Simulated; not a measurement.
# Si36C35 defect cell: relaxing the atoms and single point, part 2 of 2

The task, for Si36C35 defect cell: 2 runs in a chain (relaxing the atoms and single point).

unnamed code; DFT PBE, scalar-relativistic, plane waves, PAW, and further levels as typed in the inputs.

### 3 Single point: HSE06

It takes the final geometry of step 2.

input.yaml

```yaml
crystal:
  lattice:
    - [9.2190000014, 0.0, 0.0]
    - [-4.6095000007, 7.9838881987, 0.0]
    - [0.0, 0.0, 10.053]
  atoms:
    - { symbol: Si, position: [0.2230567728, 0.1102765606, 0.9370464188] }
    - { symbol: Si, position: [0.1111111111, 0.2222222222, 0.4490871681] }
    - { symbol: Si, position: [0.0003011431, 0.0006022862, 0.6892322489] }
    - { symbol: Si, position: [-0.0059675142, -0.0119350285, 0.1845334793] }
    - { symbol: Si, position: [0.2230567728, 0.4461135455, 0.9370464188] }
    - { symbol: Si, position: [0.1122207603, 0.5572847638, 0.4390142613] }
    - { symbol: Si, position: [0.0003011431, 0.3330321902, 0.6892322489] }
    - { symbol: Si, position: [-0.0059675142, 0.3393008476, 0.1845334793] }
    - { symbol: Si, position: [0.2226976128, 0.7780154731, 0.9370663203] }
    - { symbol: Si, position: [0.1122207603, 0.8882693298, 0.4390142613] }
    - { symbol: Si, position: [0.000747769, 0.6670405512, 0.6882553811] }
    - { symbol: Si, position: [-0.0015808594, 0.6658762369, 0.1868268134] }
    - { symbol: Si, position: [0.5553178603, 0.1106357205, 0.9370663203] }
    - { symbol: Si, position: [0.4450640035, 0.2211125731, 0.4390142613] }
    - { symbol: Si, position: [0.3336794028, -0.0003460695, 0.6881764913] }
    - { symbol: Si, position: [0.3341898552, -0.0008565219, 0.1864929313] }
    - { symbol: Si, position: [0.5566420216, 0.4449876775, 0.9375333128] }
    - { symbol: Si, position: [0.4450640035, 0.5572847638, 0.4390142613] }
    - { symbol: Si, position: [0.3327310472, 0.3330321902, 0.6892322489] }
    - { symbol: Si, position: [0.3452683618, 0.3393008476, 0.1845334793] }
    - { symbol: Si, position: [0.5553178603, 0.7780154731, 0.9370663203] }
    - { symbol: Si, position: [0.4444444444, 0.8888888889, 0.4382531687] }
    - { symbol: Si, position: [0.3336794028, 0.6673588056, 0.6881764913] }
    - { symbol: Si, position: [0.3341898552, 0.6683797105, 0.1864929313] }
    - { symbol: Si, position: [0.8872197878, 0.1102765606, 0.9370464188] }
    - { symbol: Si, position: [0.7760485695, 0.2211125731, 0.4390142613] }
    - { symbol: Si, position: [0.6659745277, -0.0003460695, 0.6881764913] }
    - { symbol: Si, position: [0.6649536229, -0.0008565219, 0.1864929313] }
    - { symbol: Si, position: [0.8883456559, 0.4449876775, 0.9375333128] }
    - { symbol: Si, position: [0.7777777778, 0.5555555556, 0.438570033] }
    - { symbol: Si, position: [0.6662927822, 0.3325855643, 0.6882553811] }
    - { symbol: Si, position: [0.6674570964, 0.3349141928, 0.1868268134] }
    - { symbol: Si, position: [0.8883456559, 0.7766913118, 0.9375333128] }
    - { symbol: Si, position: [0.7760485695, 0.8882693298, 0.4390142613] }
    - { symbol: Si, position: [0.6662927822, 0.6670405512, 0.6882553811] }
    - { symbol: Si, position: [0.6674570964, 0.6658762369, 0.1868268134] }
    - { symbol: C, position: [0.2222439137, 0.1110894196, 0.749534695] }
    - { symbol: C, position: [-0.0002340717, -0.0004681435, 0.4982564634] }
    - { symbol: C, position: [0.0012062368, 0.0024124736, 0.0009294282] }
    - { symbol: C, position: [0.2222439137, 0.4444878274, 0.749534695] }
    - { symbol: C, position: [0.1126306828, 0.5554239296, 0.2506701527] }
    - { symbol: C, position: [-0.0002340717, 0.3335674051, 0.4982564634] }
    - { symbol: C, position: [0.0012062368, 0.3321270965, 0.0009294282] }
    - { symbol: C, position: [0.2223115234, 0.7778224284, 0.7496888828] }
    - { symbol: C, position: [0.1126306828, 0.8905400866, 0.2506701527] }
    - { symbol: C, position: [-0.0001541045, 0.6665896144, 0.5005207708] }
    - { symbol: C, position: [0.0002781157, 0.6668057245, 0.0003681211] }
    - { symbol: C, position: [0.555510905, 0.1110218099, 0.7496888828] }
    - { symbol: C, position: [0.4427932467, 0.2207026505, 0.2506701527] }
    - { symbol: C, position: [0.3334467563, -0.000113423, 0.5005427369] }
    - { symbol: C, position: [0.3334236159, -9.02826e-05, 0.0001767688] }
    - { symbol: C, position: [0.5550302208, 0.4441817771, 0.749518034] }
    - { symbol: C, position: [0.4427932467, 0.5554239296, 0.2506701527] }
    - { symbol: C, position: [0.3338014768, 0.3335674051, 0.4982564634] }
    - { symbol: C, position: [0.3309208597, 0.3321270965, 0.0009294282] }
    - { symbol: C, position: [0.555510905, 0.7778224284, 0.7496888828] }
    - { symbol: C, position: [0.4444444444, 0.8888888889, 0.2499658991] }
    - { symbol: C, position: [0.3334467563, 0.6668935126, 0.5005427369] }
    - { symbol: C, position: [0.3334236159, 0.6668472318, 0.0001767688] }
    - { symbol: C, position: [0.8888455059, 0.1110894196, 0.749534695] }
    - { symbol: C, position: [0.7779094038, 0.2207026505, 0.2506701527] }
    - { symbol: C, position: [0.6664398208, -0.000113423, 0.5005427369] }
    - { symbol: C, position: [0.6664861015, -9.02826e-05, 0.0001767688] }
    - { symbol: C, position: [0.8891515563, 0.4441817771, 0.749518034] }
    - { symbol: C, position: [0.7777777778, 0.5555555556, 0.2500987619] }
    - { symbol: C, position: [0.6667437189, 0.3334874378, 0.5005207708] }
    - { symbol: C, position: [0.6665276088, 0.3330552177, 0.0003681211] }
    - { symbol: C, position: [0.8891515563, 0.7783031126, 0.749518034] }
    - { symbol: C, position: [0.7779094038, 0.8905400866, 0.2506701527] }
    - { symbol: C, position: [0.6667437189, 0.6665896144, 0.5005207708] }
    - { symbol: C, position: [0.6665276088, 0.6668057245, 0.0003681211] }
total_charge: 2
scf:
  occupations: { method: gaussian, width: 0.02 }
output:
  forces: true
  stress: false
  eigenvalues: true
  charged_corrections: { epsilon: 9.9 }
kpoints:
  mp_grid: { grid: [2, 2, 2] }
hamiltonian:
  xc: hse06
```

Run with:

```bash
> dft run input.yaml --threads 8 --pin off --max-ram 32768MiB --backend cpu --events-out ev --progress --plain --runs-dir out
```

The program printed:

```text
Warning: RAYON_NUM_THREADS=8 ignored (pool sized by the plan → 8); use --threads N
Engine: dft, x86_64-unknown-linux-gnu
Pseudopotentials: kind: paw
Pseudopotential: Si, paw, valence charge 4, recommended cutoff 420 eV (normal), Si.paw
Pseudopotential: C, paw, valence charge 4, recommended cutoff 420 eV (normal), C.paw
Functional definition: HSE06
  parameter a = 0.25
  parameter omega = 0.11/bohr
  exchange = pbe_x - a*pbe_x_sr(omega) + a*exact_x_sr(omega)
  correlation = pbe_c
Crystal: 71 atoms, lattice volume = 739.936 Å³
Basis set: ecut = 420 eV, 14445 PW (Γ), exchange–correlation on 128×128×144 points (8 copies of the dense FFT grid, shifted against one another)
Bands: 212, of which v1, the nominal top of the filled ones, is band 141 counted from 1 (140 counted from 0)
Symmetry: 6 space group operations
Space group: P3m1 (ITA 156), of the structure as read, at distance tolerance 9.0e-5 Å
k-points: 4 of 8
Non-local potential: Si, projectors of the file, l = 0: 2, l = 1: 2, l = 2: 2
Non-local potential: C, projectors of the file, l = 0: 2, l = 1: 2, l = 2: 1
PAW form: soft (Blöchl's): semilocal exchange-correlation on the pseudo side does not see the compensation charge
PAW frozen core: Si, regenerated for the run's functional, and the local potential with it (the file was generated under x = pbe(κ = 0.804, μ = 0.2195149727645171), c = pbe(β = 0.06672455060314922))
PAW frozen core: C, regenerated for the run's functional, and the local potential with it (the file was generated under x = pbe(κ = 0.804, μ = 0.2195149727645171), c = pbe(β = 0.06672455060314922))
PAW one-centre angular grid: Si, 110 points (default); XC on 64 Gauss nodes
PAW one-centre angular grid: C, 110 points (default); XC on 64 Gauss nodes
Initial density: superposition of atomic densities (neutral atoms scaled as one to the charged cell's electrons: chi_scale 0, normalization atom), corrected by the library's trained network
Initial wavefunctions: pseudopotential atomic-orbital guess
Functional: x = pbe(κ = 0.804, μ = 0.2195149727645171), c = pbe(β = 0.06672455060314922), warm-up for x = pbe(κ = 0.804, μ = 0.2195149727645171) + 0.25 (exact − pbe) at short range (hse, ω = 0.20786987370883472 Å⁻¹), c = pbe(β = 0.06672455060314922); HSE06 as pw.x's `hse` composes it (authors' and Libxc's form: `xc: wpbeh`)
SCF iter   1: F=—  HF=-31704.424502 eV  |F-HF|=—  |Δ(HF+E_count)|=         —  Δρ=6.89e-3  dr2=2.11e0  ethr=1.77e-3  ⟨swp⟩=12.5  Hψ=4829  notcnv=0
preconditioner: auto → none  [insulator: Δε(μ)=2.192 eV  Ē_g=11.858 eV  σ=0.020 eV  W_gap=1.00  n_scr=156 (ndim 8)  ℏωp=22.9 eV  f_vac=0.000  D(μ)=0.00/eV (n_scr^D=0)]
SCF iter   2: F=—  HF=-31703.936400 eV  |F-HF|=—  |Δ(HF+E_count)|=   4.88e-1  Δρ=3.23e-3  dr2=2.18e-1  ethr=7.47e-4  ⟨swp⟩=7.5  Hψ=2497  notcnv=0  defer=2
iter 3 solved again at ethr=5.81e-6 eV; its pass at ethr=7.72e-5 eV (dr2=1.64e-2 eV) is discarded
SCF iter   3: F=—  HF=-31703.888369 eV  |F-HF|=—  |Δ(HF+E_count)|=   4.80e-2  Δρ=1.22e-3  dr2=1.64e-2  ethr=5.81e-6  ⟨swp⟩=2.5  Hψ=3846  notcnv=0  defer=2
SCF iter   4: F=—  HF=-31703.885840 eV  |F-HF|=—  |Δ(HF+E_count)|=   2.53e-3  Δρ=4.74e-4  dr2=1.07e-3  ethr=5.80e-6  ⟨swp⟩=5.8  Hψ=1742  notcnv=0  defer=7
SCF iter   5: F=-31703.886044 eV  HF=-31703.886069 eV  |F-HF|=2.48e-5  |Δ(HF+E_count)|=   2.29e-4  Δρ=1.16e-4  dr2=8.60e-5  ethr=3.79e-7  ⟨swp⟩=7.8  Hψ=1876  notcnv=0  defer=4
SCF 1 stopped early in 5 iterations: F = -31703.886044 eV  dr2 = 8.60e-5
Initial density: handed on by an earlier stage of this run
Initial wavefunctions: those handed on with the density
Functional: x = pbe(κ = 0.804, μ = 0.2195149727645171) + 0.25 (exact − pbe) at short range (hse, ω = 0.20786987370883472 Å⁻¹), c = pbe(β = 0.06672455060314922); HSE06 as pw.x's `hse` composes it (authors' and Libxc's form: `xc: wpbeh`)
Exchange kernel: α = 0.2500, screened, ω = 0.2079 Å⁻¹, Wigner–Seitz truncation, v(0) = 1043.0148 eV·Å³, q-mesh 2×2×2, nearest image of the exchange supercell L = 18.44 Å, pair-density grid 45×45×50, without the augmentation charges, whose exchange is taken in its separable form by FFT convolution over the k-point mesh (sized by the pseudopotential files, 54×54×72 at the most), smooth part of the exact exchange by density-matrix convolution
Frozen-core exchange: fock
SCF iter   1: F=—  HF=-31726.418679 eV  |F-HF|=—  |Δ(HF+E_count)|=         —  Δρ=5.68e-3  dr2=1.70e-1  ethr=3.05e-7  ⟨swp⟩=11.0  Hψ=5304  notcnv=0
preconditioner: auto → none  [insulator: Δε(μ)=2.418 eV  Ē_g=13.566 eV  σ=0.020 eV  W_gap=1.00  n_scr=156 (ndim 8)  ℏωp=22.9 eV  f_vac=0.000  D(μ)=0.00/eV (n_scr^D=0)]
SCF iter   2: F=—  HF=-31726.357884 eV  |F-HF|=—  |Δ(HF+E_count)|=   6.08e-2  Δρ=2.58e-3  dr2=3.41e-2  ethr=3.05e-7  ⟨swp⟩=4.2  Hψ=3033  notcnv=0
SCF iter   3: F=—  HF=-31726.438368 eV  |F-HF|=—  |Δ(HF+E_count)|=   8.05e-2  Δρ=9.04e-4  dr2=1.44e-2  ethr=3.05e-7  ⟨swp⟩=5.0  Hψ=3213  notcnv=0
SCF iter   4: F=—  HF=-31726.439625 eV  |F-HF|=—  |Δ(HF+E_count)|=   1.26e-3  Δρ=7.14e-4  dr2=2.16e-2  ethr=3.05e-7  ⟨swp⟩=5.0  Hψ=3096  notcnv=0
SCF iter   5: F=—  HF=-31726.435262 eV  |F-HF|=—  |Δ(HF+E_count)|=   4.36e-3  Δρ=3.24e-4  dr2=3.16e-3  ethr=3.05e-7  ⟨swp⟩=4.2  Hψ=2084  notcnv=0
SCF iter   6: F=—  HF=-31726.434579 eV  |F-HF|=—  |Δ(HF+E_count)|=   6.83e-4  Δρ=7.69e-5  dr2=2.89e-4  ethr=3.05e-7  ⟨swp⟩=3.2  Hψ=1862  notcnv=0
SCF iter   7: F=—  HF=-31726.435677 eV  |F-HF|=—  |Δ(HF+E_count)|=   1.10e-3  Δρ=8.95e-5  dr2=6.52e-5  ethr=6.13e-8  ⟨swp⟩=4.0  Hψ=2325  notcnv=0
SCF iter   8: F=-31726.435657 eV  HF=-31726.435657 eV  |F-HF|=3.67e-7  |Δ(HF+E_count)|=   1.98e-5  Δρ=1.44e-5  dr2=5.92e-6  ethr=2.16e-8  ⟨swp⟩=3.2  Hψ=1560  notcnv=0
SCF 2 stopped early in 8 iterations: F = -31726.435657 eV  dr2 = 5.92e-6
  Residual-converged pass: ⟨swp⟩=4.0  Hψ=2308  notcnv=0  max |occ|·‖R‖ = 6.1e-6 eV (tolerance 6.7e-6 eV)  dr2=5.63e-6  dr2_onsite=1.73e-8  max |Δocc| = 0.0e0
hybrid outer 1: dexx = +9.906e-2 eV, tail = 8.66e-5 eV
Exchange kernel: α = 0.2500, screened, ω = 0.2079 Å⁻¹, Wigner–Seitz truncation, v(0) = 1043.0148 eV·Å³, q-mesh 2×2×2, nearest image of the exchange supercell L = 18.44 Å, pair-density grid 45×45×50, without the augmentation charges, whose exchange is taken in its separable form by FFT convolution over the k-point mesh (sized by the pseudopotential files, 54×54×72 at the most), smooth part of the exact exchange by density-matrix convolution
Frozen-core exchange: fock
SCF iter   1: F=—  HF=-31726.434952 eV  |F-HF|=—  |Δ(HF+E_count)|=         —  Δρ=2.39e-5  dr2=6.23e-6  ethr=1.54e-7  ⟨swp⟩=7.0  Hψ=2575  notcnv=0
preconditioner: auto → none  [insulator: Δε(μ)=2.350 eV  Ē_g=13.570 eV  σ=0.020 eV  W_gap=1.00  n_scr=156 (ndim 8)  ℏωp=22.9 eV  f_vac=0.000  D(μ)=0.00/eV (n_scr^D=0)]
SCF iter   2: F=—  HF=-31726.434951 eV  |F-HF|=—  |Δ(HF+E_count)|=   8.25e-7  Δρ=8.10e-6  dr2=2.88e-7  ethr=1.91e-9  ⟨swp⟩=3.0  Hψ=1790  notcnv=0
SCF iter   3: F=—  HF=-31726.434952 eV  |F-HF|=—  |Δ(HF+E_count)|=   5.56e-7  Δρ=4.20e-6  dr2=1.48e-7  ethr=7.90e-11  ⟨swp⟩=6.2  Hψ=2464  notcnv=0
SCF iter   4: F=—  HF=-31726.434952 eV  |F-HF|=—  |Δ(HF+E_count)|=   2.25e-9  Δρ=1.50e-6  dr2=6.24e-8  ethr=5.05e-11  ⟨swp⟩=3.0  Hψ=1648  notcnv=0
SCF iter   5: F=-31726.434952 eV  HF=-31726.434952 eV  |F-HF|=0.00e0  |Δ(HF+E_count)|=   1.13e-8  Δρ=9.48e-7  dr2=3.65e-9  ethr=2.00e-11  ⟨swp⟩=3.0  Hψ=1623  notcnv=0
SCF 3 converged in 5 iterations: F = -31726.434952 eV  dr2 = 3.65e-9
  Residual-converged pass: ⟨swp⟩=3.0  Hψ=1458  notcnv=0  max |occ|·‖R‖ = 2.6e-6 eV (tolerance 2.6e-6 eV)  dr2=3.75e-9  dr2_onsite=1.39e-10  max |Δocc| = 0.0e0
hybrid outer 2: dexx = +9.193e-7 eV, tail = 2.59e-8 eV, Δε = 8.57e-4 eV (about 1.61e-5 eV left of the loop's levels), ΔF = 2.75e-3 eV/Å (tail 2.33e-4)
hybrid SCF converged: 2 outer / 13 inner (+5 warm-up), last move |dexx| = 9.19e-7 eV, tail = 2.59e-8 eV
Stability not checked: this state was not tested for a lower state beside it, because the functional holds exact exchange (a hybrid, or Hartree-Fock), whose exchange loop this test does not read (fock_operator; see scf.lower_state_search)
Free energy (F): -31726.434952 eV
Frozen-core exchange: fock
Harris-Foulkes:  -31726.434952 eV  (|F-HF|=0.00e0)
Internal energy: -31726.434952 eV  (E = F + TS)
E sigma→0 (E₀):  -31726.434952 eV
Fermi energy:    10.015257 eV
--- Per-component energies (eV) ---
  E_band       = 662.113682
  E_kinetic    = 4763.732551
  E_local      = -3830.779949  (includes V_loc(G=0)·N_el)
  E_nonlocal   = 1789.338073
  E_hartree    = 1223.452625
  E_xc         = -3029.390577
  E_vxc        = -3110.160957  (∫ρ·V_xc dr)
  E_exx        = -533.772063  (= α·E_x^exact, valence–valence)
  E_paw        = -22115.180043  (= ΣΔE_a)
  E_vpaw       = -329.376053  (= ΣTr[D̂ρ^β])
  E_aug_tail   = 0.000490  (compensation charges beyond the density's cutoff)
  E_ewald      = -9991.105239
  E_core_change = -2.730827  (= ΣΔE_core)
  E_smearing   = -0.000000  (= −TS)
  E_closure    = 0.000005  (closes the sum)
  E_deformation_potential = 36.057752  (in the stress; not in F)
  Σ components = -31726.434952   (vs F -31726.434952, Δ=-3.64e-12)
--- Forces (eV/Å), atoms counted from 1 ---
  atom   1  Si     0.00220554    -0.00127337    -0.00544263
  atom   2  Si     0.00000000     0.00000000     0.25417983
  atom   3  Si     0.00000000    -0.02655231     0.03131913
  atom   4  Si     0.00000000    -0.23509703    -0.07625259
  atom   5  Si     0.00000000     0.00254674    -0.00544263
  atom   6  Si    -0.00445780     0.01090693     0.00461540
  atom   7  Si    -0.02299498     0.01327616     0.03131913
  atom   8  Si    -0.20360000     0.11754851    -0.07625259
  atom   9  Si    -0.00570460    -0.00329355    -0.00727885
  atom  10  Si     0.00721678    -0.00931403     0.00461540
  atom  11  Si    -0.00599128    -0.00345907     0.01454373
  atom  12  Si     0.01110862     0.00641356    -0.00292410
  atom  13  Si     0.00000000     0.00658710    -0.00727885
  atom  14  Si     0.01167458    -0.00159290     0.00461540
  atom  15  Si     0.00642679    -0.00371051     0.01453614
  atom  16  Si    -0.00636039     0.00367217     0.00449433
  atom  17  Si     0.01309529     0.00756057    -0.02685523
  atom  18  Si     0.00445780     0.01090693     0.00461540
  atom  19  Si     0.02299498     0.01327616     0.03131913
  atom  20  Si     0.20360000     0.11754851    -0.07625259
  atom  21  Si     0.00570460    -0.00329355    -0.00727885
  atom  22  Si     0.00000000     0.00000000     0.02044277
  atom  23  Si     0.00000000     0.00742101     0.01453614
  atom  24  Si     0.00000000    -0.00734435     0.00449433
  atom  25  Si    -0.00220554    -0.00127337    -0.00544263
  atom  26  Si    -0.01167458    -0.00159290     0.00461540
  atom  27  Si    -0.00642679    -0.00371051     0.01453614
  atom  28  Si     0.00636039     0.00367217     0.00449433
  atom  29  Si    -0.01309529     0.00756057    -0.02685523
  atom  30  Si     0.00000000     0.00000000     0.01538958
  atom  31  Si     0.00000000     0.00691813     0.01454373
  atom  32  Si     0.00000000    -0.01282713    -0.00292410
  atom  33  Si     0.00000000    -0.01512113    -0.02685523
  atom  34  Si    -0.00721678    -0.00931403     0.00461540
  atom  35  Si     0.00599128    -0.00345907     0.01454373
  atom  36  Si    -0.01110862     0.00641356    -0.00292410
  atom  37  C     -0.00969644     0.00559824    -0.00280266
  atom  38  C      0.00000000     0.05406715    -0.04491737
  atom  39  C      0.00000000     0.01300782     0.06120555
  atom  40  C      0.00000000    -0.01119649    -0.00280266
  atom  41  C      0.01537244    -0.05321009    -0.02214840
  atom  42  C      0.04682352    -0.02703357    -0.04491737
  atom  43  C      0.01126510    -0.00650391     0.06120555
  atom  44  C     -0.00145751    -0.00084150    -0.00153360
  atom  45  C     -0.03839507     0.03991797    -0.02214840
  atom  46  C      0.00893593     0.00515916    -0.01556190
  atom  47  C     -0.00550031    -0.00317560     0.01446266
  atom  48  C      0.00000000     0.00168299    -0.00153360
  atom  49  C     -0.05376751     0.01329212    -0.02214840
  atom  50  C     -0.00605074     0.00349340    -0.01122094
  atom  51  C     -0.00526380     0.00303905     0.00561257
  atom  52  C     -0.00933078    -0.00538713     0.00033712
  atom  53  C     -0.01537244    -0.05321009    -0.02214840
  atom  54  C     -0.04682352    -0.02703357    -0.04491737
  atom  55  C     -0.01126510    -0.00650391     0.06120555
  atom  56  C      0.00145751    -0.00084150    -0.00153360
  atom  57  C      0.00000000     0.00000000    -0.01918308
  atom  58  C      0.00000000    -0.00698679    -0.01122094
  atom  59  C      0.00000000    -0.00607811     0.00561257
  atom  60  C      0.00969644     0.00559824    -0.00280266
  atom  61  C      0.05376751     0.01329212    -0.02214840
  atom  62  C      0.00605074     0.00349340    -0.01122094
  atom  63  C      0.00526380     0.00303905     0.00561257
  atom  64  C      0.00933078    -0.00538713     0.00033712
  atom  65  C      0.00000000     0.00000000    -0.02060771
  atom  66  C      0.00000000    -0.01031832    -0.01556190
  atom  67  C      0.00000000     0.00635121     0.01446266
  atom  68  C      0.00000000     0.01077426     0.00033712
  atom  69  C      0.03839507     0.03991797    -0.02214840
  atom  70  C     -0.00893593     0.00515916    -0.01556190
  atom  71  C      0.00550031    -0.00317560     0.01446266
  max |Σ_I F_I| component: 1.88e-4 eV/Å
--- Charged-cell corrections in eV (Makov–Payne, q = +2.000 e, ε = 9.900) ---
  F (periodic)     = -31726.434952  (uncorrected; the corrections below are reported, never added to it)
  E_corr1          = +0.912062  (monopole, q²α_M/2εL)
  F Makov-Payne    = -31725.522890  (F + E_corr1; no measured alignment; for a localised charge, not one spread in a band: unchecked)
--- Band table (eV) ---
  k-point 0: bands = ["-8.1280", "-6.8897", "-6.7983", "-6.2246", "-6.2246", "-6.1236", "-6.1236", "-6.0950", "-5.9475", "-5.0462", "-5.0382", "-5.0382", "-4.9931", "-4.9931", "-4.9399", "-4.9399", "-4.9045", "-4.8935", "-4.8935", "-4.8739", "-4.4684", "-4.1261", "-3.3460", "-3.3460", "-3.3164", "-3.0403", "-3.0403", "-3.0359", "-2.9989", "-2.9989", "-2.9285", "-2.9285", "-2.8344", "-2.8344", "-2.7984", "-0.4873", "0.2978", "0.5982", "0.5982", "0.8352", "0.8352", "0.9079", "0.9079", "0.9286", "0.9518", "1.0085", "1.0442", "1.0442", "1.1998", "1.6094", "1.6094", "1.6665", "1.7350", "1.7350", "2.0275", "2.0672", "2.0672", "2.0829", "2.0829", "2.1640", "2.1640", "2.1753", "2.2313", "2.2695", "2.3816", "2.3816", "2.5905", "2.7301", "2.7301", "2.8773", "3.0230", "3.0230", "3.1972", "3.9438", "3.9486", "3.9486", "4.0500", "4.0500", "4.1047", "4.2279", "4.2304", "4.2926", "4.3641", "4.3641", "4.6296", "4.6296", "5.4963", "5.4963", "5.5264", "5.5264", "5.5654", "5.6153", "5.7303", "5.7491", "5.7774", "5.7774", "5.7896", "5.8138", "5.8861", "5.8861", "5.9072", "5.9072", "6.1237", "6.1268", "6.1268", "6.1797", "6.1797", "6.6178", "6.6178", "6.6239", "6.6431", "6.7223", "6.7223", "6.7270", "6.7270", "6.7437", "6.7534", "6.7869", "7.0711", "7.0711", "7.2808", "7.2916", "7.2916", "7.4374", "7.4374", "7.4999", "7.4999", "7.5939", "7.6944", "7.6944", "7.9461", "8.0288", "8.0288", "8.0469", "8.0653", "8.0653", "8.2346", "8.2346", "8.6778", "8.8399", "8.8399", "11.4039", "12.3284", "12.3284", "13.0074", "13.0074", "13.0114", "13.0556", "13.0556", "13.0691", "13.1841", "13.2246", "13.2246", "13.2646", "13.2646", "13.5465", "13.9837", "14.0680", "14.0680", "14.3864", "14.6299", "14.6299", "14.6745", "14.7149", "14.7149", "14.8012", "15.3309", "15.3718", "15.3718", "15.6006", "15.6438", "15.6438", "15.6786", "15.7121", "15.7121", "15.7493", "15.8503", "15.9222", "15.9222", "15.9615", "15.9615", "16.0034", "16.1544", "16.1573", "16.1573", "16.3524", "16.5824", "17.0606", "17.1715", "17.1715", "17.2106", "17.2256", "17.2256", "17.3025", "17.3025", "17.3275", "17.3275", "17.5009", "17.7230", "17.7773", "17.7812", "17.7812", "17.7850", "17.8445", "17.8445", "18.2848", "18.2848", "18.3152", "18.3896", "18.3896", "18.4805", "18.4805"]
[... 3 lines left out ...]
```

It took 12 min on 8 threads of AMD EPYC (Zen 3), shared host; peak memory 12 GiB.

### 4 Summary of results

What follows sums up all 2 parts.

```
step  level  energy (eV)  gap on the mesh (eV)     time
   2    PBE   -31704.013                  1.51  2.6 min
   3  HSE06   -31726.435                  2.35   12 min
```

Totals of different systems or levels have different zeros; only balanced differences at one level mean anything.

The rows set the runs side by side; convergence of the settings was not tested in this session.
